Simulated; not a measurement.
**ClH6N3Si: molecular dynamics**

The plan is to follow the molecule's vibrations and see whether its bonds hold. The start is relaxed first. Runs: 100 steps of 0.5 fs under a Langevin thermostat, set from 700 K to 10 K by a schedule; 100 steps of 0.5 fs under a Nosé-Hoover thermostat at 1000 K; 40 steps of 2.5 fs at constant energy, with velocities drawn for 300 K. SMILES of the start: N[Si](N)(N)Cl.

Method: RKS B3LYP-D4/6-31G.

**1. The system as given**

Bond lengths: Si1–N2 1.820 Å, N2–H3 1.060 Å, N2–H4 1.060 Å, Si1–N5 1.820 Å, N5–H6 1.060 Å, N5–H7 1.060 Å, Si1–Cl8 2.128 Å, Si1–N9 1.819 Å, N9–H10 1.060 Å, N9–H11 1.060 Å. Angles (14 of 15 angles, heavy atoms first): N2–Si1–N5 109.5°, N2–Si1–Cl8 109.5°, N2–Si1–N9 109.5°, N5–Si1–Cl8 109.5°, N5–Si1–N9 109.5°, Cl8–Si1–N9 109.5°, Si1–N2–H3 120.0°, Si1–N2–H4 120.0°, Si1–N5–H6 120.0°, Si1–N5–H7 120.0°, Si1–N9–H10 120.0°, Si1–N9–H11 120.0°, H3–N2–H4 120.0°, H6–N5–H7 120.0°.

As a file:

```xyz
11

Si    0.0000    0.0000    0.0000
N     0.0000    0.0000    1.8200
H    -0.8770   -0.2713    2.3500
H     0.8770    0.2713    2.3500
N     1.7163    0.0000   -0.6061
H     2.2145   -0.9180   -0.7868
H     2.2175    0.9180   -0.7783
Cl   -1.0032    1.7381   -0.7093
N    -0.8572   -1.4851   -0.6061
H    -1.3922   -2.1014    0.0704
H    -0.8219   -1.7344   -1.6357
```

**2. Relaxing the start**

The input, input.yaml:

```yaml
crystal:
  periodic: [false, false, false]
  atoms:
    - { symbol: Si, position_ang: [0.0, 0.0, 0.0] }
    - { symbol: "N", position_ang: [0.0, 0.0, 1.82] }
    - { symbol: H, position_ang: [-0.877, -0.2713, 2.35] }
    - { symbol: H, position_ang: [0.877, 0.2713, 2.35] }
    - { symbol: "N", position_ang: [1.7163, 0.0, -0.6061] }
    - { symbol: H, position_ang: [2.2145, -0.918, -0.7868] }
    - { symbol: H, position_ang: [2.2175, 0.918, -0.7783] }
    - { symbol: Cl, position_ang: [-1.0032, 1.7381, -0.7093] }
    - { symbol: "N", position_ang: [-0.8572, -1.4851, -0.6061] }
    - { symbol: H, position_ang: [-1.3922, -2.1014, 0.0704] }
    - { symbol: H, position_ang: [-0.8219, -1.7344, -1.6357] }
basis:
  gaussian: { orbitals: "6-31G" }
hamiltonian:
  xc: b3lyp
  dispersion: d4
relax:
  f_tol: 0.02
  max_steps: 40
```

Command:

```sh
$ dft run input.yaml --threads 1 --pin off --max-ram 2048MiB --backend cpu --events-out ev --progress --plain --runs-dir out
```

What it wrote, cut to the lines that bear on the results:

```text
Warning: RAYON_NUM_THREADS=1 ignored (pool sized by the plan → 1); use --threads N
[...]
Functional definition: B3LYP
[...]
925 factors; integrals over basis functions are off by at most 1.7e-4 eV
[...]
mean field -24968.16053404 eV, -917.5629755990 hartree, gradient 1.5e-5 eV, S^2 0.000000; 0 other end points of the search recorded, 0 dependent functions left out
[...]
reference -24968.16078468 eV, -917.5629848096 hartree; 29, 29 occupied and 36, 36 virtual orbitals, 925 factors
relax step   1: F+E_penalty+E_count = -24968.58699105 eV  Δ(F+E_penalty+E_count) = +0.000e0 eV  max|allowed force component| = 2.557e0 eV/Å  Δτ_max = 0.0000 Å  (24 SCF iters, accepted)
[...]
relax step   3: F+E_penalty+E_count = -24969.31926042 eV  Δ(F+E_penalty+E_count) = -1.629e-1 eV  max|allowed force component| = 1.042e0 eV/Å  Δτ_max = 0.0814 Å  (27 SCF iters, accepted)
[...]
relax step   5: F+E_penalty+E_count = -24969.30357757 eV  Δ(F+E_penalty+E_count) = +2.370e-2 eV  max|allowed force component| = 3.577e-1 eV/Å  Δτ_max = 0.2000 Å  (31 SCF iters, rejected (line search))
[...]
relax step   7: F+E_penalty+E_count = -24969.35576282 eV  Δ(F+E_penalty+E_count) = -1.538e-2 eV  max|allowed force component| = 5.596e-2 eV/Å  Δτ_max = 0.0400 Å  (26 SCF iters, accepted)
[...]
relax step   8: F+E_penalty+E_count = -24969.35640090 eV  Δ(F+E_penalty+E_count) = -6.381e-4 eV  max|allowed force component| = 4.500e-2 eV/Å  Δτ_max = 0.0189 Å  (26 SCF iters, accepted)
[...]
relax step   9: F+E_penalty+E_count = -24969.35676947 eV  Δ(F+E_penalty+E_count) = -3.686e-4 eV  max|allowed force component| = 1.741e-2 eV/Å  Δτ_max = 0.0574 Å  (23 SCF iters, accepted)
925 factors; integrals over basis functions are off by at most 1.6e-4 eV
mean field -24968.91770154 eV, -917.5908009914 hartree, gradient 9.0e-5 eV, S^2 0.000000; 1 other end points of the search recorded, 0 dependent functions left out
[...]
reference -24968.91795381 eV, -917.5908102620 hartree; 29, 29 occupied and 36, 36 virtual orbitals, 925 factors
Total energy: -24969.35702173 eV, -917.6069457106 hartree
Atom 0 at     0.070404    -0.101946     0.021706 Å, force    -0.004263     0.006923     0.015629 eV/Å
Atom 1 at    -0.023092    -0.107100     1.759017 Å, force     0.016797     0.004726    -0.014620 eV/Å
Atom 2 at    -0.895261    -0.128546     2.265834 Å, force     0.005100    -0.003680     0.002660 eV/Å
Atom 3 at     0.784764     0.135618     2.311974 Å, force    -0.005379    -0.000320     0.014197 eV/Å
Atom 4 at     1.716938     0.024113    -0.530827 Å, force    -0.002375     0.012415    -0.000056 eV/Å
Atom 5 at     2.272822    -0.794530    -0.725092 Å, force     0.002979    -0.007168     0.003347 eV/Å
Atom 6 at     2.132436     0.900191    -0.807326 Å, force    -0.008401    -0.005193    -0.003183 eV/Å
Atom 7 at    -0.875391     1.721186    -0.836725 Å, force     0.003827    -0.004446    -0.003609 eV/Å
Atom 8 at    -0.825587    -1.472791    -0.557606 Å, force    -0.017405     0.000003    -0.008804 eV/Å
Atom 9 at    -1.101099    -2.216684     0.064780 Å, force     0.000372     0.000610    -0.000565 eV/Å
Atom 10 at    -1.183134    -1.542310    -1.497633 Å, force     0.008748    -0.003871    -0.004997 eV/Å
Dipole moment:     0.322258    -0.645176     0.303500 e Å
```

Wall time 42 s (1 thread of Arm Neoverse V1, shared host); peak memory 0.16 GiB.

Step by step:

```
step  energy from step 1 (eV)  largest force component (eV/Å)
   1                   0.0000                          2.5567
   2                  -0.5694                          1.7820
   3                  -0.7323                          1.0418
   4                  -0.7403                          0.7584
  5x                  -0.7166                          0.3577
   6                  -0.7534                          0.4935
   7                  -0.7688                          0.0560
   8                  -0.7694                          0.0450
   9                  -0.7698                          0.0174
```

Step 1 is the start. 1 step was tried and not accepted (5; marked x where the table lists them).

After: Bond lengths: Si1–N2 1.740 Å, N2–H3 1.009 Å, N2–H4 1.009 Å, Si1–N5 1.741 Å, N5–H6 1.008 Å, N5–H7 1.008 Å, Si1–Cl8 2.226 Å, Si1–N9 1.737 Å, N9–H10 1.008 Å, N9–H11 1.008 Å. Angles (14 of 15 angles, heavy atoms first): N2–Si1–N5 111.6°, N2–Si1–Cl8 111.4°, N2–Si1–N9 107.6°, N5–Si1–Cl8 102.7°, N5–Si1–N9 116.0°, Cl8–Si1–N9 107.4°, Si1–N2–H3 123.2°, Si1–N2–H4 120.2°, Si1–N5–H6 121.6°, Si1–N5–H7 122.7°, Si1–N9–H10 121.2°, Si1–N9–H11 123.3°, H3–N2–H4 115.0°, H6–N5–H7 115.2°.

**3. Run 1**

100 steps of 0.5 fs under a Langevin thermostat, set from 700 K to 10 K by a schedule, from the relaxed start.

The input, input.yaml:

```yaml
crystal:
  periodic: [false, false, false]
  atoms:
    - { symbol: Si, position_ang: [0.070404, -0.101946, 0.021706] }
    - { symbol: "N", position_ang: [-0.023092, -0.1071, 1.759017] }
    - { symbol: H, position_ang: [-0.895261, -0.128546, 2.265834] }
    - { symbol: H, position_ang: [0.784764, 0.135618, 2.311974] }
    - { symbol: "N", position_ang: [1.716938, 0.024113, -0.530827] }
    - { symbol: H, position_ang: [2.272822, -0.79453, -0.725092] }
    - { symbol: H, position_ang: [2.132436, 0.900191, -0.807326] }
    - { symbol: Cl, position_ang: [-0.875391, 1.721186, -0.836725] }
    - { symbol: "N", position_ang: [-0.825587, -1.472791, -0.557606] }
    - { symbol: H, position_ang: [-1.101099, -2.216684, 0.06478] }
    - { symbol: H, position_ang: [-1.183134, -1.54231, -1.497633] }
basis:
  gaussian: { orbitals: "6-31G" }
hamiltonian:
  xc: b3lyp
  dispersion: d4
md:
  timestep: 0.5
  n_steps: 100
  ensemble: nvt_langevin
  temperature: 700.0
  initial_velocities: maxwell_boltzmann
  seed: 3329
  friction: 0.001
  temperature_schedule:
    - { n_steps: 25, end_temperature: 700.0 }
    - { n_steps: 75, end_temperature: 10.0 }
```

Command:

```sh
$ dft run input.yaml --threads 1 --pin off --max-ram 2048MiB --backend cpu --events-out ev --progress --plain --runs-dir out
```

What it wrote, cut to the lines that bear on the results:

```text
Warning: RAYON_NUM_THREADS=1 ignored (pool sized by the plan → 1); use --threads N
[...]
[... 1 set-up line as earlier in the session ...]
[...]
924 factors; integrals over basis functions are off by at most 1.6e-4 eV
[...]
mean field -24968.91766108 eV, -917.5907995045 hartree, gradient 7.4e-5 eV, S^2 0.000000; 0 other end points of the search recorded, 0 dependent functions left out
[...]
reference -24968.91791192 eV, -917.5908087225 hartree; 29, 29 occupied and 36, 36 virtual orbitals, 924 factors
md step     0: t =     0.00 fs  T =   636.4 K (target 700.0 K)  F+E_penalty+E_count = -24969.35672902 eV  E_kin = 0.904820 eV  (23 SCF iters)
[...]
md step    12: t =     6.00 fs  T =   427.1 K (target 700.0 K)  F+E_penalty+E_count = -24969.01474245 eV  E_kin = 0.607268 eV  (24 SCF iters, 3 dispersion substeps)
[...]
md step    24: t =    12.00 fs  T =   270.1 K (target 700.0 K)  F+E_penalty+E_count = -24968.80256482 eV  E_kin = 0.384046 eV  (24 SCF iters, 3 dispersion substeps)
[...]
md step    36: t =    18.00 fs  T =   410.4 K (target 603.4 K)  F+E_penalty+E_count = -24968.97611521 eV  E_kin = 0.583512 eV  (24 SCF iters, 3 dispersion substeps)
[...]
md step    47: t =    23.50 fs  T =   417.8 K (target 502.2 K)  F+E_penalty+E_count = -24969.01594023 eV  E_kin = 0.594025 eV  (24 SCF iters, 3 dispersion substeps)
md step    48: t =    24.00 fs  T =   419.4 K (target 493.0 K)  F+E_penalty+E_count = -24969.01255125 eV  E_kin = 0.596349 eV  (24 SCF iters, 3 dispersion substeps)
```

**4. The output, continued: dynamics from the start**

The log, continued, cut to the lines that bear on the results:

```text
md step    49: t =    24.50 fs  T =   381.5 K (target 483.8 K)  F+E_penalty+E_count = -24968.95813836 eV  E_kin = 0.542418 eV  (24 SCF iters, 3 dispersion substeps)
[...]
md step    62: t =    31.00 fs  T =   374.6 K (target 364.2 K)  F+E_penalty+E_count = -24968.94494687 eV  E_kin = 0.532643 eV  (26 SCF iters, 3 dispersion substeps)
[...]
md step    75: t =    37.50 fs  T =   432.6 K (target 244.6 K)  F+E_penalty+E_count = -24969.02581341 eV  E_kin = 0.615152 eV  (26 SCF iters, 3 dispersion substeps)
[...]
md step    88: t =    44.00 fs  T =   353.7 K (target 125.0 K)  F+E_penalty+E_count = -24968.88553838 eV  E_kin = 0.502958 eV  (26 SCF iters, 3 dispersion substeps)
[...]
md step    99: t =    49.50 fs  T =   293.8 K (target 23.8 K)  F+E_penalty+E_count = -24968.78864075 eV  E_kin = 0.417677 eV  (26 SCF iters, 3 dispersion substeps)
[...]
Atom 1 at     0.185945     0.146213     1.783557 Å, force     0.343686    -0.623564     0.846962 eV/Å
Atom 2 at    -0.479789    -0.060594     2.541896 Å, force     0.340093     0.241021    -1.029745 eV/Å
Atom 3 at     1.104450     0.398889     2.135490 Å, force    -0.230412     0.225165     0.022490 eV/Å
Atom 4 at     1.638641    -0.009619    -0.755498 Å, force    -0.089551     0.346788    -0.143658 eV/Å
Atom 5 at     2.449889    -0.558133    -0.499756 Å, force    -0.150900     0.006918    -0.123725 eV/Å
Atom 6 at     1.731215     0.546309    -1.610136 Å, force    -0.002699    -0.243124     0.691922 eV/Å
Atom 7 at    -1.009768     1.614236    -0.959550 Å, force     0.316080    -0.696590     0.285900 eV/Å
Atom 8 at    -0.749387    -1.654129    -0.283835 Å, force    -1.037281    -0.027418    -0.260523 eV/Å
Atom 9 at    -1.215390    -2.118956     0.559095 Å, force     0.538783     0.496711    -2.363442 eV/Å
Atom 10 at    -1.048247    -1.813370    -1.318375 Å, force     0.384367    -0.122706     2.992462 eV/Å
Dipole moment:     0.407892    -0.752243     0.454439 e Å
```

Wall time 6.7 min (1 thread of Arm Neoverse V1, shared host); peak memory 0.15 GiB.

**5. The trajectory**

The trajectory, every 8 steps (energies from step 0):

```
time (fs)  T (K)  potential energy change (meV/atom)
      0.0    636                                 0.0
      4.0    417                                32.9
      8.0    384                                37.1
     12.0    270                                50.4
     16.0    221                                59.5
     20.0    372                                39.7
     24.0    419                                31.3
     28.0    435                                29.5
     32.0    448                                28.4
     36.0    364                                38.6
     40.0    337                                42.4
     44.0    354                                42.8
     48.0    317                                48.4
     50.0    320                                48.3
```

time (fs), T (K) and a bar:
```
      0.0        636 ##############################
      2.0        446 ###############
      4.5        451 ################
      6.5        368 #########
      8.5        454 ################
     11.0        339 #######
     13.0        299 ####
     15.0        334 ######
     17.5        335 ######
     19.5        413 ############
     21.5        304 ####
     24.0        419 #############
     26.0        253 
     28.5        436 ##############
     30.5        365 #########
     32.5        479 ##################
     35.0        346 #######
     37.0        425 #############
     39.0        365 #########
     41.5        420 #############
     43.5        409 ############
     45.5        339 #######
     48.0        317 #####
     50.0        320 #####
```

**6. Positions and forces**

Extended XYZ, with forces in eV/Å:

```xyz
11
time_fs=6.0 T=427 dE=0.3420
Si    0.056   -0.083    0.031    0.312   -0.349   -0.795
N     0.009   -0.112    1.764   -0.371    0.697    1.367
H    -0.783   -0.064    2.412   -0.176   -0.405   -0.938
H     0.750    0.371    2.248    0.700   -0.155   -0.181
N     1.692    0.046   -0.572    0.100    0.478    0.119
H     2.238   -0.748   -0.815    0.163   -0.974   -0.010
H     2.212    0.884   -0.790   -0.527    0.292    0.128
Cl   -0.873    1.690   -0.847   -0.276    0.517   -0.079
N    -0.827   -1.485   -0.528    1.314    1.365    3.092
H    -1.134   -2.033    0.263   -0.381   -0.651   -0.740
H    -1.037   -1.646   -1.454   -0.856   -0.816   -1.961
11
time_fs=12.5 T=279 dE=0.5492
Si    0.046   -0.071    0.030    0.819   -0.638   -0.299
N     0.048   -0.091    1.794    0.565    0.932   -0.840
H    -0.804   -0.101    2.335    0.132    0.113    0.274
H     0.810    0.526    2.102   -0.598   -0.586    0.664
N     1.673    0.062   -0.615   -0.199   -0.570    0.312
H     2.157   -0.806   -0.858    0.047    0.757    0.137
H     2.147    0.951   -0.736   -0.024   -0.462   -0.216
Cl   -0.873    1.658   -0.860   -0.571    1.001   -0.203
N    -0.808   -1.476   -0.471   -1.514   -2.923   -1.915
H    -1.303   -2.023    0.263    0.666    0.533   -0.851
H    -0.980   -1.927   -1.468    0.678    1.843    2.937
11
time_fs=19.0 T=436 dE=0.3365
Si    0.046   -0.072    0.022    0.696   -0.777    0.911
N     0.087   -0.057    1.800    0.538    0.775   -1.139
H    -0.763   -0.099    2.321   -0.433   -0.031    0.574
H     0.822    0.527    2.201   -0.332   -0.396    0.144
N     1.641    0.063   -0.643    0.405   -1.044   -0.087
H     2.185   -0.767   -0.896   -0.255    0.652    0.270
H     2.087    0.949   -0.785    0.146    0.153   -0.258
Cl   -0.883    1.638   -0.875   -0.672    1.071   -0.252
N    -0.806   -1.498   -0.417    0.031   -1.363   -2.340
H    -1.376   -2.025    0.197   -0.361   -0.268    1.014
H    -0.829   -1.964   -1.356    0.238    1.228    1.163
11
time_fs=25.0 T=326 dE=0.4906
Si    0.055   -0.085    0.023    0.126   -0.507    1.560
N     0.122   -0.012    1.785   -1.716    0.032    0.780
H    -0.704   -0.098    2.401    0.242   -0.265   -0.976
H     0.802    0.435    2.362    1.084    0.335   -0.394
N     1.620    0.053   -0.661    0.575    0.634   -0.400
H     2.246   -0.679   -0.874    0.421   -1.216    0.077
H     2.037    0.929   -0.925   -0.344    0.374   -0.038
Cl   -0.902    1.629   -0.890   -0.519    0.751   -0.162
N    -0.809   -1.538   -0.383    0.415    2.050    3.311
H    -1.404   -2.002    0.274   -0.090   -0.384   -0.162
H    -0.690   -1.831   -1.269   -0.195   -1.803   -3.598
11
time_fs=31.0 T=375 dE=0.4118
Si    0.066   -0.104    0.040    0.122    0.054    0.893
N     0.140    0.041    1.784    0.025   -0.033    0.212
H    -0.683   -0.187    2.328    0.229    0.172    0.195
H     0.960    0.345    2.320   -0.687   -0.154   -0.596
N     1.623    0.043   -0.687    0.592    0.093   -0.427
H     2.276   -0.737   -0.764   -0.213    0.610    0.007
H     1.886    0.948   -1.087    0.118   -0.817    0.092
Cl   -0.927    1.626   -0.905   -0.235    0.283   -0.001
N    -0.798   -1.559   -0.341   -0.249   -1.557   -2.176
H    -1.440   -2.078    0.311    1.129    0.725   -1.396
H    -0.690   -1.893   -1.390   -0.831    0.624    3.197
11
time_fs=37.5 T=433 dE=0.3309
Si    0.078   -0.124    0.067   -0.023    0.393   -0.877
N     0.149    0.094    1.781    1.359   -0.107   -1.021
H    -0.602   -0.223    2.330   -0.721   -0.125    1.270
H     1.073    0.249    2.180   -0.700    0.098    0.268
N     1.632    0.027   -0.719   -0.184   -0.692    0.587
H     2.343   -0.708   -0.649   -0.348    0.737   -0.306
H     1.789    0.852   -1.272    0.478   -0.095   -0.189
Cl   -0.957    1.626   -0.924    0.074   -0.242    0.190
N    -0.777   -1.583   -0.318    0.057   -0.697   -2.036
H    -1.375   -2.133    0.236   -0.619   -0.296    1.618
H    -0.902   -1.977   -1.267    0.626    1.028    0.495
11
time_fs=44.0 T=354 dE=0.4712
Si    0.090   -0.138    0.080   -0.456    0.211   -1.819
N     0.160    0.130    1.770   -0.007   -0.928    1.571
H    -0.472   -0.176    2.515   -0.175    0.320   -0.891
H     1.070    0.244    2.170    0.603    0.539    0.046
N     1.633    0.007   -0.738   -0.214    0.287    0.064
H     2.430   -0.576   -0.616    0.292   -0.788    0.447
H     1.819    0.665   -1.474   -0.433    0.483   -0.060
Cl   -0.986    1.623   -0.944    0.272   -0.600    0.311
N    -0.768   -1.629   -0.310    1.557    2.332    4.028
H    -1.277   -2.095    0.399   -0.535   -0.608    0.474
H    -0.944   -1.854   -1.200   -0.904   -1.249   -4.171
11
time_fs=50.0 T=320 dE=0.5309
Si    0.097   -0.145    0.071   -0.412    0.397   -0.919
N     0.186    0.146    1.784    0.344   -0.624    0.847
H    -0.480   -0.061    2.542    0.340    0.241   -1.030
H     1.104    0.399    2.135   -0.230    0.225    0.022
N     1.639   -0.010   -0.755   -0.090    0.347   -0.144
H     2.450   -0.558   -0.500   -0.151    0.007   -0.124
H     1.731    0.546   -1.610   -0.003   -0.243    0.692
Cl   -1.010    1.614   -0.960    0.316   -0.697    0.286
N    -0.749   -1.654   -0.284   -1.037   -0.027   -0.261
H    -1.215   -2.119    0.559    0.539    0.497   -2.363
H    -1.048   -1.813   -1.318    0.384   -0.123    2.993
```

Reading of run 1. The set-point goes from 700 to 10 K in 50 fs, and the last tenth of the run averages 328 K. Such a rate, of order 10^16 K/s, is far beyond any furnace or quench, and the atoms lag the set-point. The bonding pattern survives the run.

**7. Run 2**

100 steps of 0.5 fs under a Nosé-Hoover thermostat at 1000 K, from the relaxed start.

Edit input.yaml of step 3 so:

```diff
@@ -22,9 +22,5 @@
   n_steps: 100
-  ensemble: nvt_langevin
-  temperature: 700.0
+  ensemble: nvt_nose_hoover
+  temperature: 1000.0
   initial_velocities: maxwell_boltzmann
-  seed: 3329
-  friction: 0.001
-  temperature_schedule:
-    - { n_steps: 25, end_temperature: 700.0 }
-    - { n_steps: 75, end_temperature: 10.0 }
+  seed: 36506
```

Command:

```sh
$ dft run input.yaml --threads 1 --pin off --max-ram 2048MiB --backend cpu --events-out ev --progress --plain --runs-dir out
```

What it wrote, cut to the lines that bear on the results:

```text
Warning: RAYON_NUM_THREADS=1 ignored (pool sized by the plan → 1); use --threads N
[...]
[... 1 set-up line as earlier in the session ...]
[...]
924 factors; integrals over basis functions are off by at most 1.6e-4 eV
[...]
mean field -24968.91766108 eV, -917.5907995045 hartree, gradient 7.4e-5 eV, S^2 0.000000; 0 other end points of the search recorded, 0 dependent functions left out
[...]
reference -24968.91791192 eV, -917.5908087225 hartree; 29, 29 occupied and 36, 36 virtual orbitals, 924 factors
md step     0: t =     0.00 fs  T =  1000.0 K  F+E_penalty+E_count = -24969.35672902 eV  E_kin = 1.163340 eV  conserved = -24968.19338902 eV  (23 SCF iters)
[...]
md step    12: t =     6.00 fs  T =   711.9 K  F+E_penalty+E_count = -24969.01953052 eV  E_kin = 0.828160 eV  conserved = -24968.19207265 eV  (26 SCF iters, 3 dispersion substeps)
[...]
md step    24: t =    12.00 fs  T =   371.7 K  F+E_penalty+E_count = -24968.61209344 eV  E_kin = 0.432422 eV  conserved = -24968.18260043 eV  (28 SCF iters, 3 dispersion substeps)
[...]
md step    36: t =    18.00 fs  T =   652.3 K  F+E_penalty+E_count = -24968.94412508 eV  E_kin = 0.758814 eV  conserved = -24968.19231452 eV  (24 SCF iters, 3 dispersion substeps)
[...]
md step    48: t =    24.00 fs  T =   661.4 K  F+E_penalty+E_count = -24968.94721876 eV  E_kin = 0.769468 eV  conserved = -24968.19120289 eV  (26 SCF iters, 3 dispersion substeps)
md step    49: t =    24.50 fs  T =   633.1 K  F+E_penalty+E_count = -24968.91433959 eV  E_kin = 0.736486 eV  conserved = -24968.19206967 eV  (26 SCF iters, 3 dispersion substeps)
```

(Part 1 of 2 ends here.)
